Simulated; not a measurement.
# Hf3Te2: a trial structure relaxed, part 3 of 4

Aim: relax a trial structure of Hf3Te2 and see where it ends.

DFT PBE, scalar-relativistic, plane waves, PAW. Earlier steps stand in the parts before.

## Step 4: Full relaxation

The end of the coarse run is made exact in the group found at a tolerance of 0.06 Å and reduced to its primitive cell.

Input file input.yaml:

```yaml
crystal:
  lattice:
    - [5.1330537933, 0.0, 0.0]
    - [0.0, 5.1330537933, 0.0]
    - [0.0, 0.0, 8.0491840531]
  atoms:
    - { symbol: Hf, position: [0.5, 0.5, 0.0] }
    - { symbol: Hf, position: [0.0, 0.5, 0.0] }
    - { symbol: Hf, position: [0.5, 0.0, 0.0] }
    - { symbol: Te, position: [0.0, 0.0, 0.2300833518] }
    - { symbol: Te, position: [0.0, 0.0, 0.7699166482] }
basis:
  ecutwfc: 420
kpoints:
  mp_grid: { grid: [8, 8, 6] }
hamiltonian:
  xc: pbe
scf:
  occupations: { method: gaussian, width: 0.1 }
output:
  forces: true
  stress: true
  eigenvalues: true
relax:
  adjacent_minimum: "off"
  f_tol: 0.01
  max_steps: 80
  cell: { stress_tol: 0.05 }
```

On the command line:

```sh
> dft run input.yaml --threads 1 --pin off --max-ram 2560MiB --backend cpu --events-out ev --progress --plain --runs-dir out
```

The log of the run:

```text
Warning: RAYON_NUM_THREADS=1 ignored (pool sized by the plan → 1); use --threads N
Engine: dft, x86_64-unknown-linux-gnu
Pseudopotentials: kind: paw
Pseudopotential: Hf, paw, valence charge 26, recommended cutoff 420 eV (normal), Hf.paw
Pseudopotential: Te, paw, valence charge 16, recommended cutoff 420 eV (normal), Te.paw
Functional definition: PBE
  parameter kappa = 0.804
  parameter beta = 0.06672455060314922
  exchange = pbe_x(kappa = kappa, mu = beta*pi^2/3)
  correlation = pbe_c(beta = beta)
Crystal: 5 atoms, lattice volume = 212.082 Å³
Basis set: ecut = 420 eV, 4123 PW (Γ), exchange–correlation on 72×72×108 points (8 copies of the dense FFT grid, shifted against one another)
Bands: 66, of which v1, the nominal top of the filled ones, is band 55 counted from 1 (54 counted from 0)
Symmetry: 16 space group operations
Space group: P4/mmm (ITA 123), of the structure as read, at distance tolerance 6.0e-5 Å
k-points: 60 of 384
Non-local potential: Hf, projectors of the file, l = 0: 3, l = 1: 2, l = 2: 2, l = 3: 3
Non-local potential: Te, projectors of the file, l = 0: 2, l = 1: 2, l = 2: 2, l = 3: 2
PAW form: soft (Blöchl's): semilocal exchange-correlation on the pseudo side does not see the compensation charge
PAW one-centre angular grid: Hf, 590 points (default); XC on 64 Gauss nodes
PAW one-centre angular grid: Te, 590 points (default); XC on 64 Gauss nodes
Initial density: superposition of atomic densities (neutral atoms: chi_scale 0, normalization atom), corrected by the library's trained network
Initial wavefunctions: pseudopotential atomic-orbital guess
Functional: x = pbe(κ = 0.804, μ = 0.2195149727645171), c = pbe(β = 0.06672455060314922)
SCF iter   1: F=—  HF=-61120.731098 eV  |F-HF|=—  |Δ(HF+E_count)|=         —  Δρ=5.90e-3  dr2=4.36e-1  ethr=1.77e-3  ⟨swp⟩=6.4  Hψ=13489  notcnv=0  defer=8
preconditioner: auto → LDOS  [metal: Δε(μ)=0.004 eV  Ē_g=11.135 eV  σ=0.100 eV  W_gap=0.02  n_scr=46 (ndim 8)  ℏωp=20.7 eV  f_vac=0.342  D(μ)=6.56/eV (n_scr^D=46)  β→1.0]
SCF iter   2: F=—  HF=-61120.667522 eV  |F-HF|=—  |Δ(HF+E_count)|=   6.36e-2  Δρ=3.53e-3  dr2=5.04e-2  ethr=3.96e-4  ⟨swp⟩=2.6  Hψ=5659  notcnv=0  defer=205
SCF iter   3: F=—  HF=-61120.659882 eV  |F-HF|=—  |Δ(HF+E_count)|=   7.64e-3  Δρ=2.10e-3  dr2=2.32e-2  ethr=4.59e-5  ⟨swp⟩=2.1  Hψ=7287  notcnv=0  defer=205
SCF iter   4: F=—  HF=-61120.654803 eV  |F-HF|=—  |Δ(HF+E_count)|=   5.08e-3  Δρ=6.71e-4  dr2=3.70e-3  ethr=2.11e-5  ⟨swp⟩=2.0  Hψ=6855  notcnv=0  defer=205
SCF iter   5: F=—  HF=-61120.654192 eV  |F-HF|=—  |Δ(HF+E_count)|=   6.12e-4  Δρ=2.43e-4  dr2=3.47e-4  ethr=3.36e-6  ⟨swp⟩=2.0  Hψ=4902  notcnv=0  defer=205
SCF iter   6: F=—  HF=-61120.654109 eV  |F-HF|=—  |Δ(HF+E_count)|=   8.29e-5  Δρ=8.30e-5  dr2=2.22e-5  ethr=3.15e-7  ⟨swp⟩=2.0  Hψ=6944  notcnv=0  defer=205
SCF iter   7: F=—  HF=-61120.654299 eV  |F-HF|=—  |Δ(HF+E_count)|=   1.90e-4  Δρ=3.13e-5  dr2=4.05e-6  ethr=2.02e-8  ⟨swp⟩=3.0  Hψ=7349  notcnv=0  defer=204
SCF iter   8: F=—  HF=-61120.654299 eV  |F-HF|=—  |Δ(HF+E_count)|=   3.16e-7  Δρ=1.74e-5  dr2=1.28e-6  ethr=3.68e-9  ⟨swp⟩=2.0  Hψ=5831  notcnv=0  defer=204
SCF iter   9: F=—  HF=-61120.654299 eV  |F-HF|=—  |Δ(HF+E_count)|=   2.81e-7  Δρ=8.59e-6  dr2=2.28e-7  ethr=1.16e-9  ⟨swp⟩=2.0  Hψ=5839  notcnv=0  defer=204
SCF iter  10: F=-61120.654299 eV  HF=-61120.654299 eV  |F-HF|=3.39e-8  |Δ(HF+E_count)|=   1.14e-8  Δρ=3.68e-6  dr2=4.82e-8  ethr=9.09e-11  ⟨swp⟩=11.7  Hψ=17950  notcnv=0
SCF 1 converged in 10 iterations: F = -61120.654299 eV  dr2 = 4.82e-8
relax step   1: F+E_penalty+E_count = -61120.65429890 eV  Δ(F+E_penalty+E_count) = +0.000e0 eV  max|allowed force component| = 7.496e-2 eV/Å  Δτ_max = 0.0000 Å  P = +0.615 GPa  Ω = 212.082 Å³  (10 SCF iters, dr2 threshold 1.00e-7 eV, accepted)
Crystal: 5 atoms, lattice volume = 218.671 Å³
Basis set: ecut = 420 eV, 4315 PW (Γ), exchange–correlation on 72×72×108 points (8 copies of the dense FFT grid, shifted against one another)
Initial density: handed on by an earlier stage of this run
Initial wavefunctions: those handed on with the density
iter 1 solved again at ethr=2.29e-4 eV; its pass at ethr=3.10e-3 eV (dr2=2.52e-1 eV) is discarded
SCF iter   1: F=—  HF=-61120.712284 eV  |F-HF|=—  |Δ(HF+E_count)|=         —  Δρ=4.76e-3  dr2=2.52e-1  ethr=2.29e-4  ⟨swp⟩=1.1  Hψ=20276  notcnv=0
preconditioner: auto → LDOS  [metal: Δε(μ)=0.014 eV  Ē_g=11.146 eV  σ=0.100 eV  W_gap=0.08  n_scr=50 (ndim 8)  ℏωp=20.4 eV  f_vac=0.355  D(μ)=6.16/eV (n_scr^D=36)  β→1.0]
SCF iter   2: F=—  HF=-61120.679735 eV  |F-HF|=—  |Δ(HF+E_count)|=   3.25e-2  Δρ=3.94e-3  dr2=6.29e-2  ethr=2.29e-4  ⟨swp⟩=3.0  Hψ=7991  notcnv=0  defer=2
SCF iter   3: F=—  HF=-61120.664462 eV  |F-HF|=—  |Δ(HF+E_count)|=   1.53e-2  Δρ=1.46e-3  dr2=1.24e-2  ethr=5.72e-5  ⟨swp⟩=2.0  Hψ=7946  notcnv=0  defer=108
SCF iter   4: F=—  HF=-61120.661945 eV  |F-HF|=—  |Δ(HF+E_count)|=   2.52e-3  Δρ=4.39e-4  dr2=1.86e-3  ethr=1.13e-5  ⟨swp⟩=2.0  Hψ=6974  notcnv=0  defer=108
SCF iter   5: F=—  HF=-61120.661697 eV  |F-HF|=—  |Δ(HF+E_count)|=   2.48e-4  Δρ=1.79e-4  dr2=1.28e-4  ethr=1.69e-6  ⟨swp⟩=3.0  Hψ=6129  notcnv=0  defer=108
SCF iter   6: F=—  HF=-61120.661780 eV  |F-HF|=—  |Δ(HF+E_count)|=   8.27e-5  Δρ=8.40e-5  dr2=2.44e-5  ethr=1.16e-7  ⟨swp⟩=2.0  Hψ=7039  notcnv=0  defer=110
SCF iter   7: F=—  HF=-61120.661778 eV  |F-HF|=—  |Δ(HF+E_count)|=   1.91e-6  Δρ=3.32e-5  dr2=3.75e-6  ethr=2.21e-8  ⟨swp⟩=2.0  Hψ=5775  notcnv=0  defer=110
SCF iter   8: F=—  HF=-61120.661778 eV  |F-HF|=—  |Δ(HF+E_count)|=   2.60e-7  Δρ=1.30e-5  dr2=6.53e-7  ethr=3.41e-9  ⟨swp⟩=2.0  Hψ=4926  notcnv=0  defer=110
SCF iter   9: F=-61120.661778 eV  HF=-61120.661778 eV  |F-HF|=6.53e-8  |Δ(HF+E_count)|=   4.35e-8  Δρ=4.36e-6  dr2=3.93e-8  ethr=4.55e-10  ⟨swp⟩=10.1  Hψ=17823  notcnv=0
SCF 2 converged in 9 iterations: F = -61120.661778 eV  dr2 = 3.93e-8
relax step   2: F+E_penalty+E_count = -61120.66177772 eV  Δ(F+E_penalty+E_count) = -7.479e-3 eV  max|allowed force component| = 1.449e-1 eV/Å  Δτ_max = 0.0514 Å  P = -0.054 GPa  Ω = 218.671 Å³  energy of the carried Pulay correction = -9.760e-4 eV  (9 SCF iters, dr2 threshold 5.00e-7 eV, accepted)
Crystal: 5 atoms, lattice volume = 217.657 Å³
Basis set: ecut = 420 eV, 4275 PW (Γ), exchange–correlation on 72×72×108 points (8 copies of the dense FFT grid, shifted against one another)
iter 1 solved again at ethr=1.21e-5 eV; its pass at ethr=3.10e-3 eV (dr2=1.33e-2 eV) is discarded
SCF iter   1: F=—  HF=-61120.670041 eV  |F-HF|=—  |Δ(HF+E_count)|=         —  Δρ=1.34e-3  dr2=1.42e-2  ethr=1.21e-5  ⟨swp⟩=2.0  Hψ=16041  notcnv=0
preconditioner: auto → LDOS  [metal: Δε(μ)=0.007 eV  Ē_g=11.188 eV  σ=0.100 eV  W_gap=0.04  n_scr=50 (ndim 8)  ℏωp=20.4 eV  f_vac=0.351  D(μ)=5.79/eV (n_scr^D=36)  β→1.0]
SCF iter   2: F=—  HF=-61120.669091 eV  |F-HF|=—  |Δ(HF+E_count)|=   9.50e-4  Δρ=1.32e-3  dr2=6.81e-3  ethr=1.21e-5  ⟨swp⟩=2.2  Hψ=7174  notcnv=0
SCF iter   3: F=—  HF=-61120.667102 eV  |F-HF|=—  |Δ(HF+E_count)|=   1.99e-3  Δρ=2.48e-4  dr2=4.07e-4  ethr=6.19e-6  ⟨swp⟩=2.0  Hψ=7079  notcnv=0
SCF iter   4: F=—  HF=-61120.667174 eV  |F-HF|=—  |Δ(HF+E_count)|=   7.21e-5  Δρ=9.04e-5  dr2=5.43e-5  ethr=3.70e-7  ⟨swp⟩=2.0  Hψ=6845  notcnv=0
SCF iter   5: F=—  HF=-61120.667168 eV  |F-HF|=—  |Δ(HF+E_count)|=   5.84e-6  Δρ=5.01e-5  dr2=8.59e-6  ethr=4.94e-8  ⟨swp⟩=2.0  Hψ=6386  notcnv=0
SCF iter   6: F=—  HF=-61120.667165 eV  |F-HF|=—  |Δ(HF+E_count)|=   3.33e-6  Δρ=2.34e-5  dr2=1.84e-6  ethr=7.81e-9  ⟨swp⟩=2.0  Hψ=7275  notcnv=0
SCF iter   7: F=-61120.667165 eV  HF=-61120.667165 eV  |F-HF|=1.34e-7  |Δ(HF+E_count)|=   3.49e-8  Δρ=7.41e-6  dr2=1.81e-7  ethr=4.55e-10  ⟨swp⟩=7.1  Hψ=17005  notcnv=0
SCF 3 converged in 7 iterations: F = -61120.667165 eV  dr2 = 1.81e-7
relax step   3: F+E_penalty+E_count = -61120.66716472 eV  Δ(F+E_penalty+E_count) = -5.387e-3 eV  max|allowed force component| = 7.664e-3 eV/Å  Δτ_max = 0.0192 Å  P = +0.006 GPa  Ω = 217.657 Å³  energy of the carried Pulay correction = -8.278e-4 eV  (7 SCF iters, dr2 threshold 5.00e-7 eV, accepted)
[... 14 lines left out ...]
relax step   4: F+E_penalty+E_count = -61120.66774878 eV  Δ(F+E_penalty+E_count) = -5.841e-4 eV  max|allowed force component| = 7.745e-3 eV/Å  Δτ_max = 0.0101 Å  P = -0.001 GPa  Ω = 218.901 Å³  energy of the carried Pulay correction = -1.010e-3 eV  (9 SCF iters, dr2 threshold 2.02e-8 eV, accepted)
[... 16 lines left out ...]
relax step   5: F+E_penalty+E_count = -61120.66857660 eV  Δ(F+E_penalty+E_count) = -8.278e-4 eV  max|allowed force component| = 3.512e-3 eV/Å  Δτ_max = 0.0362 Å  P = +0.013 GPa  Ω = 223.186 Å³  energy of the carried Pulay correction = -1.628e-3 eV  (10 SCF iters, dr2 threshold 1.06e-8 eV, accepted)
[... 17 lines left out ...]
relax step   6: F+E_penalty+E_count = -61120.66850169 eV  Δ(F+E_penalty+E_count) = +7.491e-5 eV  max|allowed force component| = 2.208e-3 eV/Å  Δτ_max = 0.0130 Å  P = +0.007 GPa  Ω = 224.871 Å³  energy of the carried Pulay correction = -1.867e-3 eV  (12 SCF iters, accepted)
[... 16 lines left out ...]
relax step   7: F+E_penalty+E_count = -61120.66841065 eV  Δ(F+E_penalty+E_count) = +9.104e-5 eV  max|allowed force component| = 4.100e-4 eV/Å  Δτ_max = 0.0059 Å  P = +0.001 GPa  Ω = 225.669 Å³  energy of the carried Pulay correction = -1.980e-3 eV  (11 SCF iters, accepted)
Basis set: ecut = 420 eV, 4485 PW (Γ), exchange–correlation on 72×72×120 points (8 copies of the dense FFT grid, shifted against one another)
Initial wavefunctions: pseudopotential atomic-orbital guess (no wavefunctions were taken with the density)
iter 1 solved again at ethr=1.17e-7 eV; its pass at ethr=3.10e-3 eV (dr2=1.28e-4 eV) is discarded
SCF iter   1: F=—  HF=-61120.666275 eV  |F-HF|=—  |Δ(HF+E_count)|=         —  Δρ=1.95e-4  dr2=1.17e-5  ethr=1.17e-7  ⟨swp⟩=4.0  Hψ=26436  notcnv=0
preconditioner: auto → LDOS  [metal: Δε(μ)=0.005 eV  Ē_g=11.179 eV  σ=0.100 eV  W_gap=0.03  n_scr=46 (ndim 8)  ℏωp=20.1 eV  f_vac=0.372  D(μ)=6.01/eV (n_scr^D=36)  β→1.0]
SCF iter   2: F=—  HF=-61120.670167 eV  |F-HF|=—  |Δ(HF+E_count)|=   3.89e-3  Δρ=4.79e-5  dr2=1.58e-5  ethr=1.06e-8  ⟨swp⟩=4.6  Hψ=8798  notcnv=0
SCF iter   3: F=—  HF=-61120.670161 eV  |F-HF|=—  |Δ(HF+E_count)|=   5.49e-6  Δρ=1.71e-5  dr2=2.43e-6  ethr=1.06e-8  ⟨swp⟩=2.0  Hψ=7278  notcnv=0
SCF iter   4: F=—  HF=-61120.670149 eV  |F-HF|=—  |Δ(HF+E_count)|=   1.23e-5  Δρ=1.24e-5  dr2=9.53e-7  ethr=2.21e-9  ⟨swp⟩=2.4  Hψ=7247  notcnv=0
SCF iter   5: F=—  HF=-61120.670172 eV  |F-HF|=—  |Δ(HF+E_count)|=   2.30e-5  Δρ=3.69e-6  dr2=4.33e-8  ethr=8.66e-10  ⟨swp⟩=3.1  Hψ=7968  notcnv=0
SCF iter   6: F=—  HF=-61120.670172 eV  |F-HF|=—  |Δ(HF+E_count)|=   3.45e-8  Δρ=1.10e-6  dr2=5.11e-9  ethr=3.93e-11  ⟨swp⟩=2.1  Hψ=7229  notcnv=0
SCF iter   7: F=—  HF=-61120.670172 eV  |F-HF|=—  |Δ(HF+E_count)|=   2.63e-8  Δρ=4.15e-7  dr2=5.22e-10  ethr=4.65e-12  ⟨swp⟩=2.5  Hψ=7212  notcnv=0
SCF iter   8: F=—  HF=-61120.670172 eV  |F-HF|=—  |Δ(HF+E_count)|=   1.77e-8  Δρ=1.60e-7  dr2=2.16e-10  ethr=1.00e-12  ⟨swp⟩=3.0  Hψ=8110  notcnv=0
SCF iter   9: F=-61120.670172 eV  HF=-61120.670172 eV  |F-HF|=4.51e-10  |Δ(HF+E_count)|=  3.78e-10  Δρ=8.29e-8  dr2=2.92e-11  ethr=1.00e-12  ⟨swp⟩=5.2  Hψ=18435  notcnv=0
SCF 8 converged in 9 iterations: F = -61120.670172 eV  dr2 = 2.92e-11
relax step   8: F+E_penalty+E_count = -61120.67017182 eV  Δ(F+E_penalty+E_count) = -1.761e-3 eV  max|allowed force component| = 2.364e-4 eV/Å  Δτ_max = 0.0000 Å  P = +0.000 GPa  Ω = 225.669 Å³  stress off target by 2.22e-3 GPa  SCF on the basis re-selected at this cell (its energy is not comparable with the rows above)  (9 SCF iters)
basis re-selected at this cell: Δ(F+E_penalty+E_count) = -1.761e-3 eV, ΔP = -0.001 GPa vs the last step (what re-selecting the basis moved, of the pressure what is left beyond the Pulay correction that the steps carried, after the strain that the cell walked since its last selection, with what the two solves' SCF thresholds leave and, on support functions, any second-order correction that the steps lacked; it is no measure of the basis error at this ecutwfc). The dense FFT grid was sized anew with the basis: this SCF ran on 36×36×60 points, the steps before it on 36×36×54, so part of this shift can come from that change (see relax.cell in the input reference). This SCF's stress stands 2.22e-3 GPa from its target on what of the cell is left free (relax.cell.stress_tol is 5.00e-2 GPa) and its largest allowed force component is 2.36e-4 eV/Å (relax.f_tol is 1.00e-2 eV/Å): within both
SCF converged after 9 iterations
Free energy (F): -61120.670172 eV
Harris-Foulkes:  -61120.670172 eV  (|F-HF|=4.51e-10)
Internal energy: -61120.640105 eV  (E = F + TS)
E sigma→0 (E₀):  -61120.655138 eV
Entropy (-TS):   -0.030067 eV (-6.013 meV/atom)
Fermi energy:    6.753711 eV
--- Per-component energies (eV) ---
  E_band       = -1505.474801
  E_kinetic    = 1641.979567
  E_local      = -38101.431748  (includes V_loc(G=0)·N_el)
  E_nonlocal   = -4352.909102
  E_hartree    = 18404.945477
  E_xc         = -1147.838235
  E_vxc        = -1005.514754  (∫ρ·V_xc dr)
  E_paw        = -30109.795560  (= ΣΔE_a)
  E_vpaw       = 3502.511525  (= ΣTr[D̂ρ^β])
  E_aug_tail   = -0.000387  (compensation charges beyond the density's cutoff)
  E_ewald      = -7455.590117
  E_smearing   = -0.030067  (= −TS)
  E_closure    = 0.000000  (closes the sum)
  Σ components = -61120.670172   (vs F -61120.670172, Δ=0.00e0)
--- Forces (eV/Å), atoms counted from 1 ---
  atom   1  Hf     0.00000000     0.00000000     0.00000000
  atom   2  Hf     0.00000000     0.00000000     0.00000000
  atom   3  Hf     0.00000000     0.00000000     0.00000000
  atom   4  Te     0.00000000     0.00000000     0.00023636
  atom   5  Te     0.00000000     0.00000000    -0.00023636
  max |Σ_I F_I| component: 7.57e-29 eV/Å
--- Stress (GPa, compression-positive) ---
        0.001640       0.000000       0.000000
        0.000000       0.001640       0.000000
        0.000000       0.000000      -0.002225
  P = ⅓ Tr σ = 0.0004 GPa (0.004 kbar)
--- Band table (eV; the first three rows and the last of 60) ---
  k-point 0: bands = ["-55.5518", "-55.5134", "-54.7833", "-29.8408", "-29.8404", "-29.8299", "-29.8298", "-29.7905", "-29.7905", "-29.7880", "-29.7880", "-29.7736", "-29.7671", "-25.0235", "-25.0235", "-24.3679", "-24.2804", "-24.2085", "-24.2085", "-23.6651", "-22.6312", "-22.6312", "-5.5788", "-5.5621", "-5.5621", "-5.5613", "-5.5050", "-5.5050", "-5.4944", "-5.4827", "-5.4814", "-5.4809", "-5.4809", "-5.4806", "-5.4601", "-5.4601", "-4.8569", "-4.8331", "-4.8331", "-4.7876", "-4.7831", "-4.7289", "-4.7289", "-4.5056", "-3.6061", "2.1837", "3.6657", "3.8010", "3.8010", "3.9700", "4.4961", "4.4961", "4.7033", "6.4106", "6.4106", "6.4194", "6.5959", "7.4644", "8.6525", "9.3776", "10.3052", "10.3733", "10.4905", "10.4905", "10.7219", "11.1175"]
  k-point 1: bands = ["-55.5518", "-55.5134", "-54.7833", "-29.8408", "-29.8404", "-29.8299", "-29.8298", "-29.7905", "-29.7905", "-29.7880", "-29.7880", "-29.7736", "-29.7671", "-25.0235", "-25.0235", "-24.3679", "-24.2804", "-24.2085", "-24.2085", "-23.6651", "-22.6312", "-22.6312", "-5.5788", "-5.5621", "-5.5621", "-5.5613", "-5.5050", "-5.5050", "-5.4944", "-5.4827", "-5.4814", "-5.4809", "-5.4809", "-5.4806", "-5.4601", "-5.4601", "-4.8569", "-4.8331", "-4.8331", "-4.7876", "-4.7831", "-4.7289", "-4.7289", "-4.5000", "-3.6158", "2.2104", "3.6938", "3.7964", "3.7964", "3.9700", "4.5039", "4.5039", "4.7034", "6.2417", "6.4077", "6.4077", "6.6109", "7.4690", "8.5715", "9.5481", "10.3052", "10.4433", "10.4433", "10.5057", "10.7219", "11.0690"]
  k-point 2: bands = ["-55.5518", "-55.5134", "-54.7833", "-29.8408", "-29.8404", "-29.8299", "-29.8298", "-29.7905", "-29.7905", "-29.7880", "-29.7880", "-29.7735", "-29.7672", "-25.0235", "-25.0235", "-24.3679", "-24.2804", "-24.2085", "-24.2085", "-23.6651", "-22.6312", "-22.6312", "-5.5788", "-5.5621", "-5.5621", "-5.5613", "-5.5050", "-5.5050", "-5.4944", "-5.4828", "-5.4814", "-5.4809", "-5.4809", "-5.4806", "-5.4601", "-5.4601", "-4.8569", "-4.8331", "-4.8331", "-4.7876", "-4.7831", "-4.7289", "-4.7289", "-4.4885", "-3.6356", "2.2643", "3.7610", "3.7875", "3.7875", "3.9700", "4.5194", "4.5194", "4.7036", "5.9198", "6.4018", "6.4018", "6.6292", "7.4782", "8.4630", "9.7374", "10.3052", "10.3644", "10.3644", "10.7219", "10.8880", "10.9782"]
  k-point 59: bands = ["-55.5167", "-55.5167", "-54.8197", "-29.8409", "-29.8402", "-29.8300", "-29.8298", "-29.7897", "-29.7897", "-29.7883", "-29.7883", "-29.7735", "-29.7671", "-24.2915", "-24.2915", "-24.2866", "-24.2002", "-24.1678", "-24.1279", "-23.7379", "-23.6277", "-23.6277", "-5.5660", "-5.5653", "-5.5653", "-5.5588", "-5.5104", "-5.4990", "-5.4890", "-5.4882", "-5.4882", "-5.4765", "-5.4765", "-5.4737", "-5.4723", "-5.4548", "-4.8687", "-4.8503", "-4.8503", "-4.8009", "-4.7920", "-4.7644", "-4.7644", "-4.0494", "-3.7179", "2.6004", "2.6004", "4.0209", "4.3157", "4.3157", "5.2454", "5.6683", "6.1412", "7.0065", "7.0065", "7.9770", "8.1875", "8.1875", "8.5546", "8.5546", "8.7015", "8.7088", "8.8957", "9.0509", "10.0707", "10.2693"]
--- Relaxed structure (7 steps of the walk, 7 accepted, 1 SCFs on fresh bases) ---
  F+E_penalty+E_count = -61120.67017182 eV   max|allowed force component| = 2.364e-4 eV/Å   (the final SCF, on the basis selected at the relaxed cell)
  cell:  # Å, volume = 225.6694 Å³
    - [5.177057989962226, 6.760451033150806e-34, 0.0]
    - [6.760451033150806e-34, 5.177057989962226, 0.0]
    - [0.0, 0.0, 8.419892781341215]
  atoms:
    - { symbol: Hf, position: [0.5, 0.5, 1.7241235529295263e-19] }
    - { symbol: Hf, position: [-1.4751578134911426e-35, 0.5, 1.7241235529295263e-19] }
    - { symbol: Hf, position: [0.5, -7.236554102446604e-38, 1.7241235529295263e-19] }
    - { symbol: Te, position: [6.609996759905668e-36, -1.2357103144557578e-36, 0.21798921717904937] }
    - { symbol: Te, position: [6.609996759905668e-36, -1.2357103144557578e-36, 0.7820107828209506] }
```

It took 3.5 min on 1 thread of Intel Xeon 6975P-C (Granite Rapids), shared host; peak memory 0.92 GiB.

Relaxation path:

```
step  energy from step 1 (eV/cell)  largest force component (eV/Å)  pressure (GPa)  volume (Å³)
   1                        0.0000                          0.0750            0.62       212.08
   2                       -0.0075                          0.1449           -0.05       218.67
   3                       -0.0129                          0.0077            0.01       217.66
   4                       -0.0134                          0.0077            0.00       218.90
   5                       -0.0143                          0.0035            0.01       223.19
   6                       -0.0142                          0.0022            0.01       224.87
   7                       -0.0141                          0.0004            0.00       225.67
   8                       -0.0159                          0.0002            0.00       225.67
```

Step 1 is the start. Step 8 repeats the geometry before it on a plane-wave basis chosen anew for that cell, so its energy need not be comparable with the rows above.

|  | before | after | change |
| --- | --- | --- | --- |
| a (Å) | 5.133 | 5.177 | +0.9 % |
| b (Å) | 5.133 | 5.177 | +0.9 % |
| c (Å) | 8.049 | 8.420 | +4.6 % |
| volume (Å³/atom) | 42.42 | 45.13 | +6.4 % |
| shortest distance (Å) | 2.567 | 2.589 | +0.9 % |
| space group (0.01 Å) | P4/mmm | P4/mmm | same |

The run keeps the 16 symmetry operations of the start, so it could not have lowered the symmetry.

[end of part 3 of 4]
